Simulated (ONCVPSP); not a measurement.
# Pseudopotential generation for gallium: ONCV, PBE

Aim: build the potential from the settings below, then test how well it stands in for the atom: other configurations, scattering, ghost states and the plane-wave cutoff that it needs.

Method: ONCVPSP 4.0.1.1 (patched build), PBE, scalar-relativistic.

### 1 Starting point

Typed settings, in words:

| Quantity | Value |
| --- | --- |
| element | gallium (Ga, Z = 31) |
| type | optimised norm-conserving Vanderbilt (ONCV) |
| frozen core | [Ar] |
| valence charge | 13 |
| reference configuration | 3d10 4s2 4p1 |
| partial waves | 4s: rc 1.95 bohr, ncon 3, nbas 7, qcut 2.9 1/bohr, 3 projectors, debl 2.4 Ha; 4p: rc 1.90 bohr, ncon 4, nbas 7, qcut 3.6 1/bohr, 2 projectors, debl 3.5 Ha; 3d: rc 0.90 bohr, ncon 4, nbas 8, qcut 20.8 1/bohr, 1 projector |
| local potential | polynomial inside 0.65 bohr (lpopt 5, dvloc0 4 Ha) |
| core correction | Teter function, fcfact 1.75, rcfact 1.35 |

An earlier all-electron run gives the scale for the radii.

All-electron outer shells of the reference configuration (PBE, scalar-relativistic, ld1.x):

| shell | level (eV) | outermost node (bohr) | outermost maximum (bohr) |
| --- | --- | --- | --- |
| 3s | -148.13 | 0.27 | 0.56 |
| 3p | -98.86 | 0.24 | 0.56 |
| 3d | -19.15 | – | 0.53 |
| 4s | -8.95 | 0.81 | 1.90 |
| 4p | -2.58 | 0.87 | 2.53 |

### 2 Generation

The input, Ga.dat:

```
# ATOM AND REFERENCE CONFIGURATION
# atsym  z   nc   nv     iexc    psfile
  Ga 31.00    5    3        4      upf
#
#   n    l    f
    1    0    2.00
    2    0    2.00
    2    1    6.00
    3    0    2.00
    3    1    6.00
    3    2   10.00
    4    0    2.00
    4    1    1.00
#
# PSEUDOPOTENTIAL AND OPTIMIZATION
# lmax
    2
#
#   l,   rc,      ep,       ncon, nbas, qcut
    0    1.95    0.00    3    7    2.90
    1    1.90    0.00    4    7    3.60
    2    0.90    0.00    4    8   20.80
#
# LOCAL POTENTIAL
# lloc, lpopt,  rc(5),   dvloc0
    4    5    0.65    4.00
#
# VANDERBILT-KLEINMAN-BYLANDER PROJECTORs
# l, nproj, debl
    0    3    2.40
    1    2    3.50
    2    1    3.50
#
# MODEL CORE CHARGE
# icmod, fcfact, rcfact
    3    1.75    1.35
#
# LOG DERIVATIVE ANALYSIS
# epsh1, epsh2, depsh
   -2.00    5.00    0.02
#
# OUTPUT GRID
# rlmax, drl
    6.00    0.01
#
# TEST CONFIGURATIONS
# ncnf
    4
# nvcnf
#   n    l    f
    3
    3    2   10.00
    4    0    2.00
    4    1    0.00
#
    3
    3    2   10.00
    4    0    1.00
    4    1    0.00
#
    3
    3    2   10.00
    4    0    0.00
    4    1    0.00
#
    3
    3    2    9.00
    4    0    2.00
    4    1    1.00
#
```

Run with:

```
$ oncvpsp.x < Ga.dat > Ga.out
```

The output, Ga.out (without the consistency checks and plot data):

```text
ONCVPSP  (Optimized Norm-Conservinng Vanderbilt PSeudopotential)
scalar-relativistic version 4.0.1.1, modified

#   n    l    f        energy (Ha)
    1    0    2.00    -3.7594425E+02
    2    0    2.00    -4.6389588E+01
    2    1    6.00    -4.0381495E+01
    3    0    2.00    -5.4435284E+00
    3    1    6.00    -3.6330117E+00
    3    2   10.00    -7.0391502E-01
    4    0    2.00    -3.2885947E-01
    4    1    1.00    -9.4783800E-02

Reference configufation results
  iterations    31
  all-electron total energy (Ha)   -1.94393780D+03

Begin loop to  construct optimized pseudo wave functions
and semi-local pseudopoentials for all angular momenta

   Wellstate for l =  0  n =  6
     eigenvalue =   2.0711
     asymptotic potential =   2.5711
     half-point radius =  3.9108

   Wellstate for l =  0  n =  7
     eigenvalue =   4.4711
     asymptotic potential =   4.9711
     half-point radius =  3.6419

Calculating optimized projector #   1

 for l=   0

    Fraction of norm inside rc  0.381228
    Optimizing pswf for qcut=   2.91 a_B^-1,  ecut=   4.23 Ha
    Residual kinetic energy error=  4.31D-03 Ha

    Energy error per electron        Cutoff
         Ha          eV             Ha
         0.01000     0.27211        3.27
         0.00100     0.02721       15.79
         0.00010     0.00272       38.13
         0.00001     0.00027       79.62

Calculating optimized projector #   2

 for l=   0

    Fraction of norm inside rc  0.114664
    Optimizing pswf for qcut=   2.91 a_B^-1,  ecut=   4.23 Ha
    Residual kinetic energy error=  8.21D-02 Ha

    Energy error per electron        Cutoff
         Ha          eV             Ha
         0.01000     0.27211        7.15
         0.00100     0.02721       25.74
         0.00010     0.00272       45.49
         0.00001     0.00027       62.04

Calculating optimized projector #   3

 for l=   0

    Fraction of norm inside rc  0.106358
    Optimizing pswf for qcut=   2.91 a_B^-1,  ecut=   4.23 Ha
    Residual kinetic energy error=  2.36D-01 Ha

    Energy error per electron        Cutoff
         Ha          eV             Ha
         0.01000     0.27211       13.86
         0.00100     0.02721       40.97
         0.00010     0.00272       69.42

   Wellstate for l =  1  n =  6
     eigenvalue =   3.4052
     asymptotic potential =   3.9052
     half-point radius =  3.3167

Calculating optimized projector #   1

 for l=   1

    Fraction of norm inside rc  0.133618
    Optimizing pswf for qcut=   3.59 a_B^-1,  ecut=   6.45 Ha
    Residual kinetic energy error=  3.78D-04 Ha

    Energy error per electron        Cutoff
         Ha          eV             Ha
         0.01000     0.27211        1.40
         0.00100     0.02721        4.78
         0.00010     0.00272       11.93
         0.00001     0.00027       30.93

Calculating optimized projector #   2

 for l=   1

    Fraction of norm inside rc  0.132015
    Optimizing pswf for qcut=   3.59 a_B^-1,  ecut=   6.45 Ha
    Residual kinetic energy error=  4.77D-02 Ha

    Energy error per electron        Cutoff
         Ha          eV             Ha
         0.01000     0.27211        9.28
         0.00100     0.02721       20.35
         0.00010     0.00272       52.25
         0.00001     0.00027       63.74

Calculating optimized projector #   1

 for l=   2

    Fraction of norm inside rc  0.676508
    Optimizing pswf for qcut=  20.78 a_B^-1,  ecut= 215.88 Ha
    Residual kinetic energy error=  2.79D-08 Ha

    Energy error per electron        Cutoff
         Ha          eV             Ha
         0.01000     0.27211      119.65
         0.00100     0.02721      144.12
         0.00010     0.00272      164.43
         0.00001     0.00027      180.34

Construct Vanderbilt / Kleinmman-Bylander projectors

B matrix Hermiticity error, ll=   0
   1   2   -1.2599E-04
   1   3    2.0077E-04
   2   3    1.2142E-04

  Orthonormal projector coefficients  2.0321E+01  6.2201E+00  1.8533E+00

B matrix Hermiticity error, ll=   1
   1   2   -1.2999E-04

  Orthonormal projector coefficients  8.6160E+00  6.6793E-01

Model core correction analysis
  based on d2Exc/dn_idn_j

d2excae - all-electron derivatives

   -3.047205D-02   -5.957693D-03   -2.348697D-03
   -5.956985D-03   -3.252014D-02   -2.437352D-02
   -2.348232D-03   -2.437046D-02   -2.832252D-02

d2excps - pseudofunction derivatives with no core correction

   -4.923680D-02   -7.043488D-03   -2.367117D-03
   -7.042544D-03   -3.279761D-02   -2.469416D-02
   -2.366632D-03   -2.469171D-02   -2.851346D-02

rms 2nd derivative error    6.278650E-03

rmatch, rhocmatch    0.7794   15.8001

Teter function model core charge with specified parameters

d2excps - pseudofunction derivatives with core correction

   -4.263692D-02   -6.742580D-03   -2.326213D-03
   -6.741665D-03   -3.262739D-02   -2.463256D-02
   -2.325727D-03   -2.463008D-02   -2.848937D-02

rms 2nd derivative error    4.074181E-03

Pseudoatom total energy  -77.436213

Diagnostic tests using Vanderbilt-Kleinman-Bylander pseudopotentials
  1 or more projectors used as specified by nproj input data

   l    rcore       rmatch      e in        delta e   norm test  slope test

   0   1.9581979   2.0176530  -0.3288595   0.0000710   1.0000933   1.0017335
   0   1.9581979   2.0176530   2.0711405   0.0000160   1.0001727   1.0001727
   0   1.9581979   2.0176530   4.4711405   0.0006646   1.0001417   1.0001417

   1   1.9004948   1.9581979  -0.0947838   0.0000009   1.0000106   1.0000069
   1   1.9004948   1.9581979   3.4052162   0.0000198   1.0000999   1.0000999

   2   0.9051427   0.9326248  -0.7039150  -0.0000092   0.9999998   1.0000210

 Testing for bound ghosts
   n   l    E NL Schr. Eq   E Basis Diag.   E Cutoff

       0                       -2.020494     68.00  WARNING - GHOST(-)
   1   0       -0.328788       -0.324510     68.00

   2   1       -0.094783       -0.061161     60.87

   3   2       -0.703924       -0.691002    314.91

 Testing for highly-localized positive-energy ghosts
       l    <radius>/rc     E Basis Diag.   E Cutoff

       1        0.284406        2.024050     60.87  WARNING - GHOST(+)

Test configuration 0

   n   l     f        eae           eps        diff
   1   0  2.0000 -375.94425129
   2   0  2.0000  -46.38958798
   2   1  6.0000  -40.38149478
   3   0  2.0000   -5.44352838
   3   1  6.0000   -3.63301169
   3   2 10.0000   -0.70391502   -0.70392420   -9.18D-06
   4   0  2.0000   -0.32885947   -0.32878845    7.10D-05
   4   1  1.0000   -0.09478380   -0.09478292    8.79D-07

    Total energies and differences
      AE_ref= -1.94393780D+03  AE_tst= -1.94393780D+03  dif=  0.00D+00
      PS_ref= -7.74362131D+01  PS_tst= -7.74362131D+01  dif= -7.11D-14
      PSP excitation error=  7.11D-14

Test configuration 1

   n   l     f        eae           eps        diff
   1   0  2.0000 -376.25088414
   2   0  2.0000  -46.69347132
   2   1  6.0000  -40.68571976
   3   0  2.0000   -5.74784119
   3   1  6.0000   -3.93746457
   3   2 10.0000   -1.00775638   -1.00545923    2.30D-03
   4   0  2.0000   -0.60019325   -0.59999546    1.98D-04

    Total energies and differences
      AE_ref= -1.94393780D+03  AE_tst= -1.94372876D+03  dif=  2.09D-01
      PS_ref= -7.74362131D+01  PS_tst= -7.72271358D+01  dif=  2.09D-01
      PSP excitation error= -4.01D-05

Test configuration 2

   n   l     f        eae           eps        diff
   1   0  2.0000 -376.70002363
   2   0  2.0000  -47.13262576
   2   1  6.0000  -41.12570041
   3   0  2.0000   -6.19075951
   3   1  6.0000   -4.38038008
   3   2 10.0000   -1.44638641   -1.44335639    3.03D-03
   4   0  1.0000   -0.95804225   -0.95752695    5.15D-04

    Total energies and differences
      AE_ref= -1.94393780D+03  AE_tst= -1.94295231D+03  dif=  9.85D-01
      PS_ref= -7.74362131D+01  PS_tst= -7.64508871D+01  dif=  9.85D-01
      PSP excitation error=  1.65D-04

Test configuration 3

psatom: WARNING lschvkbb convergence error n,l,iter=   2   1   4
ea(ii),et,emin,emax -1.031020E-01 -1.134122E-01 -1.134122E-01 -1.134122E-01
run_config: WARNING for fully non-local PS atom, stg. 1
 WARNING no output for configuration 4

Test configuration 4

   n   l     f        eae           eps        diff
   1   0  2.0000 -376.65597629
   2   0  2.0000  -47.13414240
   2   1  6.0000  -41.12311704
   3   0  2.0000   -6.13121378
   3   1  6.0000   -4.31280520
   3   2  9.0000   -1.35660390   -1.37201981   -1.54D-02
   4   0  2.0000   -0.71014855   -0.71116348   -1.01D-03
   4   1  1.0000   -0.40841564   -0.40495796    3.46D-03

    Total energies and differences
      AE_ref= -1.94393780D+03  AE_tst= -1.94292000D+03  dif=  1.02D+00
      PS_ref= -7.74362131D+01  PS_tst= -7.64113072D+01  dif=  1.02D+00
      PSP excitation error= -7.10D-03
```

It took 4.6 s on 1 thread of Neoverse-N1, shared host.

All-electron and pseudo partial waves u(r) = r·R(r), from the program's wave files:

```
r (bohr)   3d AE   3d PS
   0.098  0.1378  0.0487
   0.195  0.4892  0.3041
   0.292  0.8088  0.7076
   0.390  1.0075  1.0348
   0.488  1.0891  1.1559
   0.585  1.0887  1.1277
   0.682  1.0404  1.0508
   0.780  0.9672  0.9681
   0.878  0.8842  0.8842
   0.975  0.8006  0.8006
   1.072  0.7201  0.7201
   1.170  0.6442  0.6442
   1.268  0.5745  0.5745
   1.365  0.5121  0.5121
   1.463  0.4554  0.4554
   1.560  0.4051  0.4051
   1.658  0.3599  0.3599
   1.755  0.3200  0.3200
   1.852  0.2845  0.2845
   1.950  0.2527  0.2527
   2.047  0.2247  0.2247
   2.145  0.1995  0.1995
   2.242  0.1774  0.1774
   2.340  0.1576  0.1576
   2.438  0.1400  0.1400
   2.535  0.1245  0.1245
```

Densities times 4π (e/bohr³); a dash where the program caps the true core:

```
r (bohr)  pseudo valence  true core  model core
   0.098           2.663          –        26.9
   0.292           58.91      193.1       21.64
   0.488           56.34      58.35        13.8
   0.682              24      26.68       6.891
   0.878           10.45      8.899       2.547
   1.072           4.858      2.694      0.6552
   1.268           2.427     0.7796     0.09424
   1.463           1.365     0.2258    0.003733
   1.658          0.8713     0.0659   0.0003359
   1.852          0.6017    0.01951   0.0003941
   2.047          0.4249   0.005813    1.37e-05
   2.242          0.3067   0.001751   2.239e-05
   2.438           0.224  0.0005297   1.359e-05
```

### 3 Transferability, from the output's test configurations

1 test gave no usable energy difference (3d10 4s0 4p0).

Energies count from the reference configuration 3d10 4s2 4p1; the error is all-electron less pseudo.

```tsv
valence configuration	charge	ΔE all-electron (eV)	error AE − PS (meV)
3d10 4s2 4p0	+1	5.688	-1.1
3d10 4s1 4p0	+2	26.817	+4.5
3d9 4s2 4p1	+1	27.696	-193
```

### 4 Does it scatter like the atom?

Taken from the files of the generation run. The phase is arctan(r·R′/R) of the radial function R, unwrapped, with energies in Ha. A pole is an energy at which the radial function vanishes at the test radius. The pseudo phase is shifted by a multiple of π to meet the all-electron one at the reference energy. Levels narrower than the energy grid can be missing from the poles. The last column is the largest difference on the grid between −0.5 and +0.5 Ha.

| channel | radius (bohr) | reference (Ha) | poles AE | poles PS | window around the reference with phases within 0.05 rad (Ha) | largest difference near zero (rad) |
| --- | --- | --- | --- | --- | --- | --- |
| s | 1.98 | -0.33 | 1.40 | 1.40 | the whole range | 0.000 |
| p | 1.92 | -0.09 | 2.40 | 1.97, 2.44 | below 2.0 | 0.002 |
| d | 0.92 | -0.70 | 1.79 | 1.83 | the whole range | 0.001 |

Phases (rad) along the scan:

```
E (Ha)    p AE    p PS    d AE    d PS
 -1.98   1.183   1.174  -0.362  -0.358
 -1.62   1.115   1.107  -0.623  -0.621
 -1.26   1.011   1.004  -0.843  -0.842
 -0.90   0.834   0.829  -1.016  -1.016
 -0.54   0.498   0.495  -1.149  -1.149
 -0.18  -0.109  -0.110  -1.254  -1.253
  0.18  -0.734  -0.735  -1.337  -1.336
  0.54  -1.088  -1.091  -1.405  -1.403
  0.90  -1.275  -1.279  -1.461  -1.459
  1.26  -1.386  -1.392  -1.510  -1.506
  1.62  -1.461  -1.470  -1.553  -1.548
  1.98  -1.517  -1.584  -1.591  -1.586
  2.34  -1.563  -4.699  -1.627  -1.620
  2.70  -1.605  -4.745  -1.660  -1.652
  3.06  -1.645  -4.787  -1.693  -1.682
  3.42  -1.689  -4.830  -1.725  -1.712
  3.78  -1.741  -4.882  -1.757  -1.741
  4.14  -1.811  -4.951  -1.790  -1.771
  4.50  -1.919  -5.057  -1.824  -1.801
  4.86  -2.122  -5.255  -1.861  -1.833
```

### 5 Convergence and ghost test

Read off the output, the cutoffs (Ha) at which the residual kinetic energy of the hardest occupied pseudo-wave falls to 1 and 0.1 mHa per electron: 144 Ha and 164 Ha.

The program's own ghost test: GHOST(-) flagged for s at -55.0 eV; GHOST(+) flagged for p at 55.1 eV.

Cutoff (Ha) at which the first wave of each channel reaches a given error (Ha per electron):

```
  error     s     p      d
1.0e-02   3.3   1.4  119.6
3.2e-03   4.8   1.9  132.4
1.0e-03  15.8   4.8  144.1
3.2e-04  32.0   6.7  154.8
1.0e-04  38.1  11.9  164.4
3.2e-05  53.4  20.0  173.2
1.0e-05  79.6  30.9  180.3
```

### 6 Summary of results

| quantity | value |
| --- | --- |
| cutoffs for 1 and 0.1 mHa per electron, occupied waves | 144 Ha and 164 Ha |
| bound ghosts | s at -54.98 eV |
| GHOST(+) flags | p at 55 eV |
| largest test error (AE − PS) | -193 meV, for 3d9 4s2 4p1 (1 test unsolved) |
| largest phase difference near zero energy, channels read | 0.002 rad |
| rms error of d²Exc/dn², without and with the model core | 6.28 and 4.07 mHa |

**Reading.** A bound ghost (s) makes it unfit for use: electrons can fall into a state that the atom doesn't have. The worst unpolarised test, 3d9 4s2 4p1, is off by 193 meV on 27.7 eV; by total energies transferability rates as poor. Of the tests 1 gave no usable energy difference, which is a warning in itself. By its cutoff, 144 Ha for the looser tolerance, it is very hard. At the looser tolerance the 3d wave is the slowest; 4s needs 16 Ha. Near zero energy the phases of the channels with partial waves agree within 0.002 rad. The program also flags highly localised states, GHOST(+) (p). These are tests on the free atom; a crystal test is still owed.
